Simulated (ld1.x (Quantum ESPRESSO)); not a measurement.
# Pseudopotential generation for protactinium: PAW, PBE

Do these settings give a usable potential? It is generated, then checked for transferability, scattering, ghosts and hardness.

Method: ld1.x (Quantum ESPRESSO) 7.5, PBE, scalar-relativistic.

## Step 1: The design

The settings as typed:

```json
{
 "element": "protactinium (Pa, Z = 91)",
 "type": "PAW",
 "frozen core": "[Xe] 4f14 5d10",
 "valence charge": "13",
 "reference configuration": "5f2 6s2 6p6 6d1 7s2 7p0",
 "partial waves": "6s (bound): rcut 2.05, rcutus 2.70 bohr; 7s (bound): rcut 2.05, rcutus 2.70 bohr; 6p (bound): rcut 2.60, rcutus 3.35 bohr; 7p (bound, empty): rcut 2.60, rcutus 3.35 bohr; 6d (bound): rcut 2.95, rcutus 4.10 bohr; 6d channel at 0.6 Ry: rcut 2.95, rcutus 4.10 bohr; 5f (bound): rcut 1.15, rcutus 1.25 bohr; 5f channel at 3.8 Ry: rcut 1.15, rcutus 1.25 bohr",
 "local potential": "all-electron potential smoothed inside 1.70 bohr (lloc = -1)",
 "core correction": "not asked for",
 "augmentation charge": "PSQ, inside the norm-conserving radii"
}
```

The outer shells as boxes (Hund's rule for the drawing; the calculation is spin-unpolarised):

```
[Xe] core
4f [↑↓][↑↓][↑↓][↑↓][↑↓][↑↓][↑↓]
5d [↑↓][↑↓][↑↓][↑↓][↑↓]
5f [↑ ][↑ ][  ][  ][  ][  ][  ]
6s [↑↓]
6p [↑↓][↑↓][↑↓]
6d [↑ ][  ][  ][  ][  ]
7s [↑↓]
7p [  ][  ][  ]
```

## Step 2: The generation run

File Pa.in:

```
 &input
   title='Pa', zed=91., rel=1, dft='PBE', iswitch=3,
   config='[Rn] 5f2 6d1 7s2 7p0',
   nld=4, rlderiv=4.45, eminld=-5.0, emaxld=5.0, deld=0.02
 /
 &inputp
   pseudotype=3, lpaw=.true., tm=.true., lloc=-1, rcloc=1.70,
   nlcc=.false.,
   which_augfun='PSQ', rmatch_augfun_nc=.true.,
   file_pseudopw='Pa.UPF', file_wfcaegen='ae.wfc', file_wfcncgen='nc.wfc', file_beta='beta', file_chi='chi', file_wfcusgen='us.wfc'
 /
8
6S  1  0   2.00   0.00  2.05  2.70  0.0
7S  2  0   2.00   0.00  2.05  2.70  0.0
6P  2  1   6.00   0.00  2.60  3.35  0.0
7P  3  1   0.00   0.00  2.60  3.35  0.0
6D  3  2   1.00   0.00  2.95  4.10  0.0
6D  3  2   0.00   0.60  2.95  4.10  0.0
5F  4  3   2.00   0.00  1.15  1.25  0.0
5F  4  3   0.00   3.80  1.15  1.25  0.0
 &test
   configts(1)='5f2 6s2 6p6 6d1 7s2 7p0'
 /
```

Started as:

```
$ ld1.x < Pa.in > Pa.out
```

Output in Pa.out (without the banner and most projector matrices):

```text
     Program LD1 v.7.5
     --------------------------- All-electron run ----------------------------

     Pa
     scalar relativistic calculation

     atomic number is 91.00
     dft =PBE   lsd =0 sic =0 latt =0  beta=0.20 tr2=1.0E-14
     Exchange-correlation= PBE
                           (   1   4   3   4   0   0   0)
     mesh =1291 r(mesh) = 100.90107 a.u. xmin = -7.00 dx = 0.01250
     1 Ry =  13.60569312 eV, c = 137.03599908

     n l     nl                  e(Ry)          e(Ha)          e(eV)
     1 0     1S 1( 2.00)     -8309.3682     -4154.6841   -113054.7136
     2 0     2S 1( 2.00)     -1547.1086      -773.5543    -21049.4855
     2 1     2P 1( 6.00)     -1289.2158      -644.6079    -17540.6744
     3 0     3S 1( 2.00)      -389.0937      -194.5469     -5293.8897
     3 1     3P 1( 6.00)      -317.3391      -158.6695     -4317.6178
     4 0     4S 1( 2.00)       -98.3996       -49.1998     -1338.7954
     4 1     4P 1( 6.00)       -74.9632       -37.4816     -1019.9258
     3 2     3D 1(10.00)      -254.2546      -127.1273     -3459.3097
     5 0     5S 1( 2.00)       -21.6565       -10.8282      -294.6516
     5 1     5P 1( 6.00)       -14.4733        -7.2367      -196.9195
     4 2     4D 1(10.00)       -51.0837       -25.5419      -695.0297
     6 0     6S 1( 2.00)        -3.3570        -1.6785       -45.6739
     5 2     5D 1(10.00)        -6.8434        -3.4217       -93.1086
     4 3     4F 1(14.00)       -25.6422       -12.8211      -348.8803
     6 1     6P 1( 6.00)        -1.6463        -0.8231       -22.3986
     5 3     5F 1( 2.00)        -0.1726        -0.0863        -2.3489
     6 2     6D 1( 1.00)        -0.1739        -0.0869        -2.3655
     7 0     7S 1( 2.00)        -0.3059        -0.1529        -4.1615
     7 1     7P 1( 0.00)        -0.0856        -0.0428        -1.1643

     final scf error:  9.7E-15 reached in  32 iterations

     Etot =  -54411.832581 Ry,  -27205.916291 Ha, -740310.696358 eV

     Ekin =   63787.026326 Ry,   31893.513163 Ha,  867866.705416 eV
     Encl = -137565.747270 Ry,  -68782.873635 Ha,-1871677.341585 eV
     Eh   =   20292.241777 Ry,   10146.120889 Ha,  276090.014398 eV
     Exc  =    -925.353414 Ry,    -462.676707 Ha,  -12590.074588 eV

     normalization and overlap integrals

     s(1S/1S) =  1.000000  <r> =   0.0139  <r2> =    0.0003  r(max) =   0.0082
     s(2S/2S) =  1.000000  <r> =   0.0582  <r2> =    0.0040  r(max) =   0.0492
     s(2P/2P) =  1.000000  <r> =   0.0541  <r2> =    0.0036  r(max) =   0.0419
     s(3S/3S) =  1.000000  <r> =   0.1502  <r2> =    0.0258  r(max) =   0.1390
     s(3P/3P) =  1.000000  <r> =   0.1543  <r2> =    0.0276  r(max) =   0.1407
     s(4S/4S) =  1.000000  <r> =   0.3258  <r2> =    0.1197  r(max) =   0.3093
     s(4P/4P) =  1.000000  <r> =   0.3506  <r2> =    0.1395  r(max) =   0.3293
     s(3D/3D) =  1.000000  <r> =   0.1403  <r2> =    0.0230  r(max) =   0.1152
     s(5S/5S) =  1.000000  <r> =   0.6818  <r2> =    0.5194  r(max) =   0.6467
     s(5P/5P) =  1.000000  <r> =   0.7680  <r2> =    0.6617  r(max) =   0.7147
     s(4D/4D) =  1.000000  <r> =   0.3642  <r2> =    0.1526  r(max) =   0.3334
     s(6S/6S) =  1.000000  <r> =   1.5090  <r2> =    2.5431  r(max) =   1.3863
     s(5D/5D) =  1.000000  <r> =   0.9066  <r2> =    0.9337  r(max) =   0.8201
     s(4F/4F) =  1.000000  <r> =   0.3622  <r2> =    0.1539  r(max) =   0.2906
     s(6P/6P) =  1.000000  <r> =   1.8638  <r2> =    3.9117  r(max) =   1.6514
     s(5F/5F) =  1.000000  <r> =   1.6147  <r2> =    3.3747  r(max) =   1.1070
     s(6D/6D) =  1.000000  <r> =   3.3389  <r2> =   13.3847  r(max) =   2.4636
     s(7S/7S) =  1.000000  <r> =   4.1363  <r2> =   19.3408  r(max) =   3.5400
     s(7P/7P) =  1.000000  <r> =   6.1627  <r2> =   43.6164  r(max) =   5.0236

     ------------------------ End of All-electron run ------------------------

     --------------------- Generating PAW atomic setup --------------------

      Generating local potential from pseudized AE potential:
      Matching radius rcloc =   1.7000

      Local pseudo, rcloc= 1.715 Estimated cut-off energy=     8.50 Ry

      Computing core charge for PAW:

       r > 1.18 : true rho core
       r < 1.18 : rho core = a sin(br)/r    a=  18.63  b=   2.28

      Integrated core pseudo-charge :  12.43
      Wfc-us  6S rcutus= 2.689  Estimated cut-off energy=     7.96 Ry
      Wfc-us  7S rcutus= 2.689  Estimated cut-off energy=    16.11 Ry
      Wfc-us  6P rcutus= 3.367  Estimated cut-off energy=     7.78 Ry
      Wfc-us  7P rcutus= 3.367  Estimated cut-off energy=    14.53 Ry
      Wfc-us  6D rcutus= 4.113  Estimated cut-off energy=     6.88 Ry
      Wfc-us  6D rcutus= 4.113  Estimated cut-off energy=    12.59 Ry
      Wfc-us  5F rcutus= 1.239  Estimated cut-off energy=   100.01 Ry
      Wfc-us  5F rcutus= 1.239  Estimated cut-off energy=   114.37 Ry

     Required augmentation: PSQ   radius:    4.100000

     Q pseudized with Bessel functions
     Expected ecutrho=     440.5193 due to l1=  3   l2=  3

     Estimated PAW energy = -995.640807 Ryd

     The PAW screened D coefficients
     9.08757     7.28253     0.00000     0.00000     0.00000     0.00000
     0.00000     0.00000
     7.28253     5.18652     0.00000     0.00000     0.00000     0.00000
     0.00000     0.00000
     0.00000     0.00000     0.27245     1.69623     0.00000     0.00000
     0.00000     0.00000
     0.00000     0.00000     1.69623     1.82571     0.00000     0.00000
     0.00000     0.00000
     0.00000     0.00000     0.00000     0.00000     0.04383     0.40170
     0.00000     0.00000
     0.00000     0.00000     0.00000     0.00000     0.40170     0.53780
     0.00000     0.00000
     0.00000     0.00000     0.00000     0.00000     0.00000     0.00000
    -2.05879    -1.79627
     0.00000     0.00000     0.00000     0.00000     0.00000     0.00000
    -1.79627    -1.55346

     The PAW descreened D coefficients (US)
     2.27576     0.48788     0.00000     0.00000     0.00000     0.00000
     0.00000     0.00000
     0.48788    -0.80412     0.00000     0.00000     0.00000     0.00000
     0.00000     0.00000
     0.00000     0.00000     2.81226     0.36833     0.00000     0.00000
     0.00000     0.00000
     0.00000     0.00000     0.36833    -2.17406     0.00000     0.00000
     0.00000     0.00000
     0.00000     0.00000     0.00000     0.00000     0.36498     0.95513
     0.00000     0.00000
     0.00000     0.00000     0.00000     0.00000     0.95513     0.89083
     0.00000     0.00000
     0.00000     0.00000     0.00000     0.00000     0.00000     0.00000
    -0.60147    -0.42549
     0.00000     0.00000     0.00000     0.00000     0.00000     0.00000
    -0.42549    -0.16043

     ------------------- End of pseudopotential generation -------------------

     [... the all-electron block is printed once more ...]


     Computing logarithmic derivative in   4.46117
     Computing logarithmic derivative in   4.46117
     Computing the partial wave expansion
     R is outside the sphere for l=    0 j= 0.00
     R is outside the sphere for l=    0 j= 0.00
     R is outside the sphere for l=    1 j= 0.00
     R is outside the sphere for l=    1 j= 0.00
     R is outside the sphere for l=    2 j= 0.00
     R is outside the sphere for l=    2 j= 0.00
     R is outside the sphere for l=    3 j= 0.00
     R is outside the sphere for l=    3 j= 0.00

     ---------------------- Testing the pseudopotential ----------------------

     Pa
     scalar relativistic calculation

     atomic number is 91.00   valence charge is 13.00
     dft = SLA  PW   PBX  PBC   lsd =0 sic =0 latt =0  beta=0.20 tr2=1.0E-14
     mesh =1291 r(mesh) = 100.90107 xmin = -7.00 dx = 0.01250

     n l     nl             e AE (Ry)        e PS (Ry)    De AE-PS (Ry)
     4 3     5F   1( 2.00)       -0.17264       -0.17262       -0.00002
     1 0     6S   1( 2.00)       -3.35697       -3.35695       -0.00002
     2 1     6P   1( 6.00)       -1.64627       -1.64625       -0.00001
     3 2     6D   1( 1.00)       -0.17386       -0.17386       -0.00000
     2 0     7S   1( 2.00)       -0.30586       -0.30586       -0.00000
     3 1     7P   1( 0.00)       -0.08557       -0.08557       -0.00000

     eps = 7.5E-15  iter = 19

     Etot =  -54411.832581 Ry,  -27205.916291 Ha, -740310.696358 eV
     Etotps =  -995.640796 Ry,    -497.820398 Ha,  -13546.383125 eV

     Ekin =     177.559184 Ry,      88.779592 Ha,    2415.815763 eV
     Encl =    -319.312600 Ry,    -159.656300 Ha,   -4344.469242 eV
     Ehrt =      71.466051 Ry,      35.733026 Ha,     972.345165 eV
     Ecxc =    -925.353431 Ry,    -462.676715 Ha,  -12590.074810 eV

     ---------------------- End of pseudopotential test ----------------------
```

It took 7.8 s on 1 thread of Intel Xeon Platinum 8175M at 2.50GHz, shared host. This counts the later configuration tests of the new file too.

Partial waves on a coarse radial grid (AE all-electron, PS pseudo):

```csv
r (bohr),6d AE,6d PS
0.205,0.1050,0.0008
0.410,0.0202,0.0066
0.615,-0.2356,0.0215
0.820,-0.2319,0.0484
1.025,-0.0729,0.0883
1.230,0.1193,0.1406
1.435,0.2876,0.2024
1.640,0.4151,0.2699
1.845,0.5020,0.3380
2.050,0.5548,0.4016
2.255,0.5815,0.4560
2.460,0.5894,0.4977
2.665,0.5841,0.5247
2.870,0.5702,0.5367
3.075,0.5506,0.5350
3.280,0.5275,0.5222
3.485,0.5023,0.5015
3.690,0.4761,0.4763
3.895,0.4494,0.4495
4.100,0.4226,0.4226
4.305,0.3962,0.3962
4.510,0.3705,0.3705
4.715,0.3455,0.3455
4.920,0.3214,0.3214
5.125,0.2985,0.2985
5.330,0.2767,0.2767
```

## Step 3: Testing the new file in other configurations

File Pa.test.in:

```
 &input
   title='Pa', zed=91., rel=1, dft='PBE', iswitch=2,
   config='[Rn] 5f2 6d1 7s2 7p0'
 /
 &test
   file_pseudo='Pa.UPF', nconf=8,
   configts(1)='5f2 6s2 6p6 6d1 7s2 7p0',
   configts(2)='5f2 6s2 6p6 6d1 7s1 7p0',
   configts(3)='5f2 6s2 6p6 6d1 7s0 7p0',
   configts(4)='5f2 6s2 6p6 6d0 7s0 7p0',
   configts(5)='5f2 6s2 6p6 6d1 7s1.5 7p0',
   configts(6)='5f2 6s2 6p6 6d0 7s2 7p0',
   configts(7)='5f2 6s2 6p6 6d1 7s0 7p1',
   configts(8)='5f2 6s2 6p6 6d0 7s2 7p1'
 /
```

Started as:

```
$ ld1.x < Pa.test.in > Pa.test.out
```

Pa.test.out, the pseudopotential blocks:

```text
     ---------------------- Testing the pseudopotential ----------------------

     Pa
     scalar relativistic calculation

     atomic number is 91.00   valence charge is 13.00
     dft =SLA  PW   PBX  PBC   lsd =0 sic =0 latt =0  beta=0.20 tr2=1.0E-14
     mesh =1291 r(mesh) = 100.90107 xmin = -7.00 dx = 0.01250

     n l     nl             e AE (Ry)        e PS (Ry)    De AE-PS (Ry)
     4 3     5F   1( 2.00)       -0.17264       -0.17262       -0.00002
     1 0     6S   1( 2.00)       -3.35697       -3.35695       -0.00002
     2 1     6P   1( 6.00)       -1.64627       -1.64625       -0.00001
     3 2     6D   1( 1.00)       -0.17386       -0.17386       -0.00000
     2 0     7S   1( 2.00)       -0.30586       -0.30586       -0.00000
     3 1     7P   1( 0.00)       -0.08557       -0.08557       -0.00000

     eps = 7.5E-15  iter = 19

     Etot =  -54411.832581 Ry,  -27205.916291 Ha, -740310.696358 eV
     Etotps =  -995.640796 Ry,    -497.820398 Ha,  -13546.383125 eV

     Ekin =     177.559183 Ry,      88.779592 Ha,    2415.815762 eV
     Encl =    -319.312600 Ry,    -159.656300 Ha,   -4344.469242 eV
     Ehrt =      71.466051 Ry,      35.733026 Ha,     972.345165 eV
     Ecxc =    -925.353431 Ry,    -462.676715 Ha,  -12590.074810 eV

     ---------------------- End of pseudopotential test ----------------------

     ---------------------- Testing the pseudopotential ----------------------

     Pa
     [...]
     n l     nl             e AE (Ry)        e PS (Ry)    De AE-PS (Ry)
     4 3     5F   1( 2.00)       -0.60702       -0.59823       -0.00879  !
     1 0     6S   1( 2.00)       -3.79527       -3.78772       -0.00754  !
     2 1     6P   1( 6.00)       -2.08426       -2.07612       -0.00814  !
     3 2     6D   1( 1.00)       -0.57425       -0.57147       -0.00279
     2 0     7S   1( 1.00)       -0.67047       -0.66748       -0.00299
     3 1     7P   1( 0.00)       -0.38894       -0.39294        0.00399

     eps = 8.5E-15  iter = 41

     Etot =  -54411.348346 Ry,  -27205.674173 Ha, -740304.108003 eV
     Etotps =  -995.157798 Ry,    -497.578899 Ha,  -13539.811607 eV
     dEtot_ae =       0.484235 Ry
     dEtot_ps =       0.482998 Ry,   Delta E=       0.001238 Ry

     [...]
     ---------------------- End of pseudopotential test ----------------------

     ---------------------- Testing the pseudopotential ----------------------

     Pa
     [...]
     n l     nl             e AE (Ry)        e PS (Ry)    De AE-PS (Ry)
     4 3     5F   1( 2.00)       -1.10799       -1.10765       -0.00035
     1 0     6S   1( 2.00)       -4.30228       -4.30410        0.00182
     2 1     6P   1( 6.00)       -2.58686       -2.58176       -0.00510  !
     3 2     6D   1( 1.00)       -1.02887       -1.03085        0.00198
     2 0     7S   1( 0.00)       -1.07505       -1.07149       -0.00356
     3 1     7P   1( 0.00)       -0.73429       -0.76365        0.02936  !

     eps = 9.2E-15  iter = 56

     Etot =  -54410.479229 Ry,  -27205.239614 Ha, -740292.283058 eV
     Etotps =  -994.291994 Ry,    -497.145997 Ha,  -13528.031742 eV
     dEtot_ae =       1.353353 Ry
     dEtot_ps =       1.348802 Ry,   Delta E=       0.004551 Ry

     [...]
     ---------------------- End of pseudopotential test ----------------------
```

5 tests gave no usable energy difference (5f2 6s2 6p6 6d0 7s0 7p0; 5f2 6s2 6p6 6d1 7s1.5 7p0; 5f2 6s2 6p6 6d0 7s2 7p0; 5f2 6s2 6p6 6d1 7s0 7p1; others); the test run stopped with "negative rho".

The tests as a table, with energies relative to 5f2 6s2 6p6 6d1 7s2 7p0.

```tsv
valence configuration	charge	ΔE all-electron (eV)	error AE − PS (meV)
5f2 6s2 6p6 6d1 7s1 7p0	+1	6.588	+17
5f2 6s2 6p6 6d1 7s0 7p0	+2	18.413	+62
```

## Step 4: Logarithmic derivatives

Taken from the files of the generation run. The phase is arctan(r·u′/u) with u = r·R, unwrapped, with energies in Ry. A pole is an energy at which the radial function vanishes at the test radius. The pseudo phase is shifted by a multiple of π to meet the all-electron one at the reference energy. Levels narrower than the energy grid can be missing from the poles. Left out: p, d, where the overlap operator is not positive , so their phases aren't trusted. The last column is the largest difference on the grid between −1 and +1 Ry.

| channel | radius (bohr) | reference (Ry) | poles AE | poles PS | window around the reference with phases within 0.05 rad (Ry) | largest difference near zero (rad) |
| --- | --- | --- | --- | --- | --- | --- |
| s | 4.46 | -0.31 | -3.35, 0.23, 3.33 | -3.77, -3.35, 0.23, 3.47 | -3.8 to 1.4 | 0.006 |
| f | 4.46 | -0.17 | -0.15, 1.64, 4.44 | -0.15, 1.64, 4.44 | the whole range | 0.001 |

Phases (rad) along the scan:

```csv
E (Ry),s AE,s PS,f AE,f PS
-5.00,1.466,4.607,1.473,1.473
-4.48,1.459,4.601,1.468,1.468
-3.96,1.451,4.592,1.461,1.461
-3.44,1.439,1.439,1.454,1.454
-2.92,-1.714,-1.714,1.445,1.445
-2.40,-1.733,-1.733,1.433,1.433
-1.88,-1.762,-1.762,1.417,1.417
-1.36,-1.815,-1.815,1.394,1.394
-0.84,-1.970,-1.970,1.355,1.355
-0.32,-3.858,-3.857,1.239,1.239
0.20,-4.699,-4.699,-1.974,-1.974
0.72,-4.860,-4.858,-3.382,-3.381
1.24,-5.135,-5.114,-4.563,-4.563
1.76,-7.127,-7.005,-4.743,-4.743
2.28,-7.683,-7.662,-4.891,-4.890
2.80,-7.795,-7.783,-5.723,-5.722
3.32,-7.853,-7.841,-7.617,-7.616
3.84,-7.900,-7.884,-7.780,-7.780
4.36,-7.958,-7.928,-7.846,-7.846
4.88,-8.079,-7.996,-7.897,-7.897
```

## Step 5: Plane-wave convergence, by spherical Bessel functions

This step uses the generator's waves and projectors in a separate script. Basis: spherical Bessel functions vanishing at 20 bohr, q² up to the cutoff; potential fixed at the reference.

No cutoffs are read. The overlap operator is not positive in p, d (lowest eigenvalue -1.089), so the test is not defined there. Ghost test: ghost state, bound below the all-electron valence or empty levels of the same l: s at -51.4 eV (p, d not tested).

## Step 6: Summary of results

| quantity | value |
| --- | --- |
| cutoffs | not determined |
| bound ghosts | s at -51.41 eV |
| largest test error (AE − PS) | +62 meV, for 5f2 6s2 6p6 6d1 7s0 7p0 (5 tests unsolved) |
| largest phase difference near zero energy, channels read | 0.006 rad |
| lowest eigenvalue of the overlap (Bessel basis) | -1.089 (d) |
| density cutoff estimated by the generator | 441 Ry |

It has a bound ghost (s), a state that the atom doesn't have, and that rules the file out. The overlap operator is not positive definite in p, d, so a plane-wave run would break down once the basis is large enough. By total energies transferability is fair where solved: the largest error is 62 meV on 18.4 eV, for 5f2 6s2 6p6 6d1 7s0 7p0. The test run broke off, so later configurations gave nothing; the verdict rests on few tests. No cutoffs are read. Near zero energy the phases of the channels with partial waves that could be evaluated agree within 0.006 rad. The pseudo curves have a pole with no partner nearby in the atom's: s at -3.77 Ry. These are tests on the free atom; a crystal test is still owed.
